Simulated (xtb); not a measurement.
**CH8Si2Te (SMILES [SiH3][SiH2]C[TeH]): GFN2-xTB**

Aim: the vertical ionisation energy of CH8Si2Te at GFN2-xTB, from 2 runs. 

The results are computed with xtb 6.7.1 later snapshot.

1 further run of the same task is left out (it didn't finish).

### Step 1. The system as given

The species is CH8Si2Te (12 atoms), meant as a singlet with charge 0. SMILES: `[SiH3][SiH2]C[TeH]`. The shape was relaxed beforehand at GFN2-xTB. This is one conformer, not always the lowest.

Bond lengths: Si1–Si2 2.310 Å, Si2–C3 1.898 Å, C3–Te4 2.166 Å, Si1–H5 1.468 Å, Si1–H6 1.466 Å, Si1–H7 1.466 Å, Si2–H8 1.471 Å, Si2–H9 1.473 Å, C3–H10 1.085 Å, C3–H11 1.086 Å, Te4–H12 1.647 Å. Some angles: Si1–Si2–C3 110.2°, Si2–C3–Te4 111.9°, Si1–Si2–H8 113.4°, Si1–Si2–H9 114.5°, C3–Si2–H8 106.1°, C3–Si2–H9 106.3°, Si2–Si1–H5 112.4°, Si2–Si1–H6 111.4°, Si2–Si1–H7 113.0°, Si2–C3–H10 112.4°.

### Step 2. Energy and one-electron properties at GFN2-xTB

Contents of input.inp:

```
$cube
   step=0.35
$write
   density=true
$end
```

Contents of start.xyz:

```xyz
12

Si    -1.21769     1.39639    -0.57817
Si     0.04909     0.24072     0.96935
C      1.41782    -0.74130     0.09478
Te     0.61387    -2.10661    -1.38173
H     -0.45626     1.72846    -1.78859
H     -1.70316     2.66647    -0.03045
H     -2.39936     0.65165    -1.02226
H     -0.72710    -0.74008     1.74363
H      0.72273     1.09246     1.96458
H      2.03396    -1.30157     0.79072
H      2.07664    -0.08214    -0.46272
H     -0.33375    -2.85944    -0.26523
```

Launch:

```sh
$ xtb --gfn 2 --input input.inp --parallel 1 -- start.xyz > out.txt
```

Output, cut to the lines that bear on the results:

```text
* xtb version 6.7.1
[...]
          :  # basis functions                  42          :
[...]
          :  # electrons                        26          :
[...]
          :  Hamiltonian                  GFN2-xTB          :
[...]
          :  net charge                          0          :
          :  unpaired electrons                  0          :
[...]
   *** convergence criteria satisfied after 13 iterations ***
[...]
         ::                     SUMMARY                     ::
         :::::::::::::::::::::::::::::::::::::::::::::::::::::
         :: total energy             -12.728248022258 Eh    ::
         :: gradient norm              0.000071354421 Eh/a0 ::
         :: HOMO-LUMO gap              3.666605780851 eV    ::
         ::.................................................::
         :: SCC energy               -12.836406635036 Eh    ::
         :: -> isotropic ES            0.018986823413 Eh    ::
         :: -> anisotropic ES          0.001983338499 Eh    ::
         :: -> anisotropic XC          0.002676961222 Eh    ::
         :: -> dispersion             -0.010077910604 Eh    ::
         :: repulsion energy           0.108158612778 Eh    ::
         :: add. restraining           0.000000000000 Eh    ::
         :: total charge              -0.000000000000 e     ::
         :::::::::::::::::::::::::::::::::::::::::::::::::::::
[...]
        13        2.0000           -0.3475613              -9.4576 (HOMO)
        14                         -0.2128161              -5.7910 (LUMO)
[...]
     #   Z          covCN         q      C6AA      α(0)
     1  14          3.696     0.363   100.623    19.213
     2  14          3.759     0.372   100.149    19.152
     3   6          3.615    -0.180    24.586     7.155
     4  52          1.952     0.017   420.067    37.881
     5   1          0.917    -0.114     6.101     3.863
     6   1          0.918    -0.126     6.564     4.007
     7   1          0.918    -0.108     5.872     3.790
     8   1          0.916    -0.115     6.110     3.866
     9   1          0.916    -0.120     6.319     3.932
    10   1          0.925     0.010     2.889     2.658
    11   1          0.926    -0.003     3.111     2.758
    12   1          0.951     0.004     2.982     2.699
[...]
     #   Z sym  total        # sym  WBO       # sym  WBO       # sym  WBO
 ---------------------------------------------------------------------------
     1  14      3.661 --     6      0.903     7      0.900     5      0.897
                             2      0.848
     2  14      3.647 --     3      0.906     8      0.896     9      0.889
                             1      0.848
     3   6      3.959 --    11      0.998    10      0.995     4      0.971
                             2      0.906
     4  52      1.992 --    12      0.986     3      0.971
     5   1      0.987 --     1      0.897
     6   1      0.983 --     1      0.903
     7   1      0.988 --     1      0.900
     8   1      0.987 --     2      0.896
     9   1      0.986 --     2      0.889
    10   1      1.000 --     3      0.995
[...]
molecular dipole:
                 x           y           z       tot (Debye)
 q only:       -0.250       0.036       0.002
   full:        0.137       0.257       0.131       0.811
molecular quadrupole (traceless):
[...]
          | TOTAL ENERGY              -12.728248022258 Eh   |
          | GRADIENT NORM               0.000071354421 Eh/α |
          | HOMO-LUMO GAP               3.666605780851 eV   |
           -------------------------------------------------
[...]
```

Standard error:

```text
normal termination of xtb
```

It took 1.4 s on 1 thread of Arm Neoverse N1, shared host.

Atomic charges (e):

| atom | Mulliken |
| --- | --- |
| Si1 | +0.363 |
| Si2 | +0.372 |
| C3 | -0.180 |
| Te4 | +0.017 |
| H5 | -0.114 |
| H6 | -0.126 |
| H7 | -0.108 |
| H8 | -0.115 |
| H9 | -0.120 |
| H10 | +0.010 |
| H11 | -0.003 |
| H12 | +0.004 |

### Step 3. The doublet cation

Contents of xcontrol:

```
$cube
   step=0.4
$write
   density=true
   spin density=true
$end
```

Contents of input.xyz:

```xyz
12

Si    -1.217692     1.396386    -0.578167
Si     0.049092     0.240715     0.969350
C      1.417822    -0.741297     0.094778
Te     0.613870    -2.106614    -1.381729
H     -0.456259     1.728456    -1.788594
H     -1.703163     2.666472    -0.030450
H     -2.399360     0.651649    -1.022262
H     -0.727097    -0.740077     1.743628
H      0.722733     1.092461     1.964579
H      2.033957    -1.301572     0.790723
H      2.076644    -0.082135    -0.462724
H     -0.333746    -2.859443    -0.265232
```

Launch:

```sh
$ xtb input.xyz --sp --gfn 2 --chrg 1 -u 1 -I xcontrol -P 1 > run.log 2> xtb.err
```

Output:

```text
* xtb version 6.7.1
   ID    Z sym.   atoms
    1   14 Si     1, 2
    2    6 C      3
    3   52 Te     4
    4    1 H      5-12

           -------------------------------------------------
          |                Calculation Setup                |
           -------------------------------------------------

          program call               : xtb input.xyz --sp --gfn 2 --chrg 1 -u 1 -I xcontrol -P 1
          coordinate file            : input.xyz
          omp threads                :                     1

           -------------------------------------------------
          |                 G F N 2 - x T B                 |
           -------------------------------------------------

      * Hamiltonian:
        H0-scaling (s, p, d)           1.850000    2.230000    2.230000
        zeta-weighting                 0.500000
      * Dispersion:
        s8                             2.700000
        a1                             0.520000
        a2                             5.000000
        s9                             5.000000
      * Repulsion:
        kExp                           1.500000    1.000000
        rExp                           1.000000
      * Coulomb:
        alpha                          2.000000
        third order                    shell-resolved
        anisotropic                    true
        a3                             3.000000
        a5                             4.000000
        cn-shift                       1.200000
        cn-exp                         4.000000
        max-rad                        5.000000

          ...................................................
          :                      SETUP                      :
          :.................................................:
          :  # basis functions                  42          :
          :  # atomic orbitals                  39          :
          :  # shells                           19          :
          :  # electrons                        25          :
          :  max. iterations                   250          :
          :  Hamiltonian                  GFN2-xTB          :
          :  restarted?                      false          :
          :  GBSA solvation                  false          :
          :  PC potential                    false          :
          :  electronic temp.          300.0000000     K    :
          :  accuracy                    1.0000000          :
          :  -> integral cutoff          0.2500000E+02      :
          :  -> integral neglect         0.1000000E-07      :
          :  -> SCF convergence          0.1000000E-05 Eh   :
          :  -> wf. convergence          0.1000000E-03 e    :
          :  Broyden damping             0.4000000          :
          :  net charge                          1          :
          :  unpaired electrons                  1          :
          ...................................................

 iter      E             dE          RMSdq      gap      omega  full diag
   1    -12.0744043 -0.120744E+02  0.812E+00    2.90       0.0  T
   2    -10.8181132  0.125629E+01  0.107E+01    0.26       1.0  T
   3    -12.1165649 -0.129845E+01  0.599E+00    2.83       1.0  T
   4    -12.3092957 -0.192731E+00  0.458E+00    3.57       1.0  T
   5    -12.3748625 -0.655667E-01  0.203E+00    3.81       1.0  T
   6    -12.3582669  0.165956E-01  0.256E+00    3.77       1.0  T
   7    -12.3813878 -0.231209E-01  0.111E+00    3.82       1.0  T
   8    -12.3202828  0.611050E-01  0.415E+00    3.78       1.0  T
   9    -12.3384316 -0.181487E-01  0.363E+00    3.80       1.0  T
  10    -12.3710081 -0.325765E-01  0.199E+00    3.82       1.0  T
  11    -12.3837704 -0.127623E-01  0.453E-01    3.82       1.0  T
  12    -12.3835706  0.199769E-03  0.511E-01    3.82       1.0  T
  13    -12.3816571  0.191357E-02  0.837E-01    3.82       1.0  T
  14    -12.3840254 -0.236830E-02  0.224E-01    3.82       1.0  T
  15    -12.3841294 -0.104060E-03  0.135E-01    3.82       1.0  T
  16    -12.3841893 -0.599099E-04  0.121E-02    3.82       2.4  T
  17    -12.3841898 -0.449443E-06  0.278E-03    3.82      10.4  T
  18    -12.3841898 -0.362099E-07  0.544E-04    3.82      53.1  T
  19    -12.3841898  0.462188E-07  0.369E-03    3.82       7.8  T
  20    -12.3841898 -0.362743E-07  0.175E-03    3.82      16.5  T
  21    -12.3841898 -0.761565E-08  0.851E-04    3.82      33.9  T

   *** convergence criteria satisfied after 21 iterations ***

         #    Occupation            Energy/Eh            Energy/eV
      -------------------------------------------------------------
         1        2.0000           -1.0293840             -28.0110
       ...           ...                  ...                  ...
         7        2.0000           -0.6367060             -17.3257
         8        2.0000           -0.6050705             -16.4648
         9        2.0000           -0.5993557             -16.3093
        10        2.0000           -0.5931849             -16.1414
        11        2.0000           -0.5901443             -16.0586
        12        1.8557           -0.5519636             -15.0197
        13        1.1443           -0.5485819             -14.9277 (HOMO)
        14                         -0.4081569             -11.1065 (LUMO)
        15                         -0.3916491             -10.6573
        16                         -0.3852013             -10.4819
        17                         -0.3655450              -9.9470
        18                         -0.3414776              -9.2921
       ...                                ...                  ...
        39                          0.7256047              19.7447
      -------------------------------------------------------------
                  HL-Gap            0.1404250 Eh            3.8212 eV
             Fermi-level           -0.5143211 Eh          -13.9954 eV

 SCC (total)                   0 d,  0 h,  0 min,  0.016 sec
 SCC setup                      ...        0 min,  0.000 sec (  0.689%)
 Dispersion                     ...        0 min,  0.000 sec (  0.387%)
 classical contributions        ...        0 min,  0.000 sec (  0.080%)
 integral evaluation            ...        0 min,  0.002 sec (  9.518%)
 iterations                     ...        0 min,  0.011 sec ( 68.511%)
 molecular gradient             ...        0 min,  0.003 sec ( 19.588%)
 printout                       ...        0 min,  0.000 sec (  1.132%)

         :::::::::::::::::::::::::::::::::::::::::::::::::::::
         ::                     SUMMARY                     ::
         :::::::::::::::::::::::::::::::::::::::::::::::::::::
         :: total energy             -12.276010554507 Eh    ::
         :: gradient norm              0.047832380370 Eh/a0 ::
         :: HOMO-LUMO gap              3.821158714069 eV    ::
         ::.................................................::
         :: SCC energy               -12.384168146976 Eh    ::
         :: -> isotropic ES            0.110199283792 Eh    ::
         :: -> anisotropic ES         -0.006693889570 Eh    ::
         :: -> anisotropic XC          0.003414248506 Eh    ::
         :: -> dispersion             -0.008172917434 Eh    ::
         :: repulsion energy           0.108157592469 Eh    ::
         :: add. restraining           0.000000000000 Eh    ::
         :: total charge               1.000000000000 e     ::
         :::::::::::::::::::::::::::::::::::::::::::::::::::::

           -------------------------------------------------
          |                Property Printout                |
           -------------------------------------------------

    * Orbital Energies and Occupations

         #    Occupation            Energy/Eh            Energy/eV
      -------------------------------------------------------------
         1        2.0000           -1.0293840             -28.0110
         2        2.0000           -0.9582739             -26.0760
         3        2.0000           -0.8424661             -22.9247
         4        2.0000           -0.7445103             -20.2592
         5        2.0000           -0.6674480             -18.1622
         6        2.0000           -0.6384520             -17.3732
         7        2.0000           -0.6367060             -17.3257
         8        2.0000           -0.6050705             -16.4648
         9        2.0000           -0.5993557             -16.3093
        10        2.0000           -0.5931849             -16.1414
        11        2.0000           -0.5901443             -16.0586
        12        1.8557           -0.5519636             -15.0197
        13        1.1443           -0.5485819             -14.9277 (HOMO)
        14                         -0.4081569             -11.1065 (LUMO)
        15                         -0.3916491             -10.6573
        16                         -0.3852013             -10.4819
        17                         -0.3655450              -9.9470
        18                         -0.3414776              -9.2921
        19                         -0.3349316              -9.1140
        20                         -0.3249717              -8.8429
        21                         -0.3130786              -8.5193
        22                         -0.2865533              -7.7975
        23                         -0.2696918              -7.3387
        24                         -0.2150297              -5.8513
       ...                                ...                  ...
        39                          0.7256047              19.7447
      -------------------------------------------------------------
                  HL-Gap            0.1404250 Eh            3.8212 eV
             Fermi-level           -0.5143211 Eh          -13.9954 eV

     #   Z          covCN         q      C6AA      α(0)
     1  14          3.696     0.429    98.950    19.052
     2  14          3.759     0.454    98.067    18.952
     3   6          3.615    -0.176    24.505     7.143
     4  52          1.952     0.140   410.436    37.444
     5   1          0.917    -0.038     3.813     3.054
     6   1          0.918    -0.036     3.778     3.040
     7   1          0.918    -0.032     3.681     3.001
     8   1          0.916    -0.028     3.586     2.962
     9   1          0.916    -0.023     3.499     2.926
    10   1          0.925     0.107     1.723     2.053
    11   1          0.926     0.082     1.956     2.187
    12   1          0.951     0.121     1.603     1.979

 Mol. C6AA /au·bohr⁶  :       3402.667887
 Mol. C8AA /au·bohr⁸  :     197289.811143
 Mol. α(0) /au        :        103.792248

Wiberg/Mayer (AO) data.
largest (>0.10) Wiberg bond orders for each atom

 ---------------------------------------------------------------------------
     #   Z sym  total        # sym  WBO       # sym  WBO       # sym  WBO
 ---------------------------------------------------------------------------
     1  14      3.422 --     6      0.895     5      0.882     7      0.882
                             2      0.598
     2  14      3.378 --     9      0.886     8      0.884     3      0.803
                             1      0.598     4      0.120
     3   6      3.931 --     4      1.112    11      0.967    10      0.940
                             2      0.803
     4  52      2.381 --     3      1.112    12      0.967     2      0.120
     5   1      0.989 --     1      0.882
     6   1      0.981 --     1      0.895
     7   1      0.990 --     1      0.882
     8   1      0.989 --     2      0.884
     9   1      0.985 --     2      0.886
    10   1      0.982 --     3      0.940
    11   1      0.993 --     3      0.967
    12   1      0.985 --     4      0.967
 ---------------------------------------------------------------------------

Topologies differ in total number of bonds
Writing topology from bond orders to xtbtopo.mol

molecular dipole:
                 x           y           z       tot (Debye)
 q only:       -0.296      -0.258       0.009
   full:        0.100      -0.575      -0.490       1.938
molecular quadrupole (traceless):
                xx          xy          yy          xz          yz          zz
 q only:       -1.938      -3.694       5.064       0.940       1.561      -3.126
  q+dip:       -1.971      -3.832       4.805      -1.029       3.752      -2.834
   full:       -1.664      -4.442       4.948      -1.111       3.795      -3.284

 cube_pthr     :   0.050
 cube_step     :   0.400
 cube_boundoffset     :   3.000
 non-zero P (%):   2.547   nmat:      23
 Grid Boundaries (x y z) :
   6.9242884183362898        8.0389017989689151        6.7125162601807009
  -7.5341332743693004       -8.4035641389630467       -6.3799528081393717
 Total # of points       51282
 writing spindensity.cub
 N    (numint) :  0.473
cpu  time for cube

 cube_pthr     :   0.050
 cube_step     :   0.400
 cube_boundoffset     :   3.000
 non-zero P (%):  19.712   nmat:     178
 Grid Boundaries (x y z) :
   6.9242884183362898        8.0389017989689151        6.7125162601807009
  -7.5341332743693004       -8.4035641389630467       -6.3799528081393717
 Total # of points       51282
 writing density.cub
 N    (numint) : 16.121
cpu  time for cube

           -------------------------------------------------
          | TOTAL ENERGY              -12.276010554507 Eh   |
          | GRADIENT NORM               0.047832380370 Eh/α |
          | HOMO-LUMO GAP               3.821158714069 eV   |
           -------------------------------------------------

------------------------------------------------------------------------
------------------------------------------------------------------------
 total:
 * wall-time:     0 d,  0 h,  0 min,  1.047 sec
 *  cpu-time:     0 d,  0 h,  0 min,  1.045 sec
 * ratio c/w:     0.999 speedup
 SCF:
 * wall-time:     0 d,  0 h,  0 min,  0.016 sec
 *  cpu-time:     0 d,  0 h,  0 min,  0.016 sec
 * ratio c/w:     1.000 speedup
```

Standard error:

```text
normal termination of xtb
```

It took 1.1 s on 1 thread of Arm Neoverse N1, shared host.

Atomic charges (e):

| atom | Mulliken |
| --- | --- |
| Si1 | +0.429 |
| Si2 | +0.454 |
| C3 | -0.176 |
| Te4 | +0.140 |
| H5 | -0.038 |
| H6 | -0.036 |
| H7 | -0.032 |
| H8 | -0.028 |
| H9 | -0.023 |
| H10 | +0.107 |
| H11 | +0.082 |
| H12 | +0.121 |

### Step 4. Summary of results

At GFN2-xTB:

| quantity | value |
| --- | --- |
| singlet CH8Si2Te: total energy | -12.72825 Eh |
| singlet CH8Si2Te: dipole moment | 0.81 D |
| singlet CH8Si2Te: HOMO energy | -9.46 eV |
| singlet CH8Si2Te: LUMO energy | -5.79 eV |
| singlet CH8Si2Te: HOMO–LUMO gap | 3.67 eV |
| singlet CH8Si2Te: dispersion energy | -26.46 kJ/mol |
| singlet CH8Si2Te: mean polarisability (D4 model) | 111.0 bohr³ |
| doublet cation: total energy | -12.27601 Eh |
| doublet cation: HOMO energy (partly filled) | -14.93 eV |
| doublet cation: LUMO energy | -11.11 eV |
| doublet cation: dispersion energy | -21.46 kJ/mol |
| doublet cation: mean polarisability (D4 model) | 103.8 bohr³ |
| vertical ionisation energy (to the doublet cation) | 12.306 eV |

**Reading.** The vertical ionisation energy comes to 12.31 eV (1187 kJ/mol). xTB total energies overstate such differences by several eV unless an empirical shift is taken off; none is applied here. Mulliken charges (singlet CH8Si2Te) run from -0.18 on C3 to +0.37 on Si2. Mulliken charges (doublet cation) run from -0.18 on C3 to +0.45 on Si2.
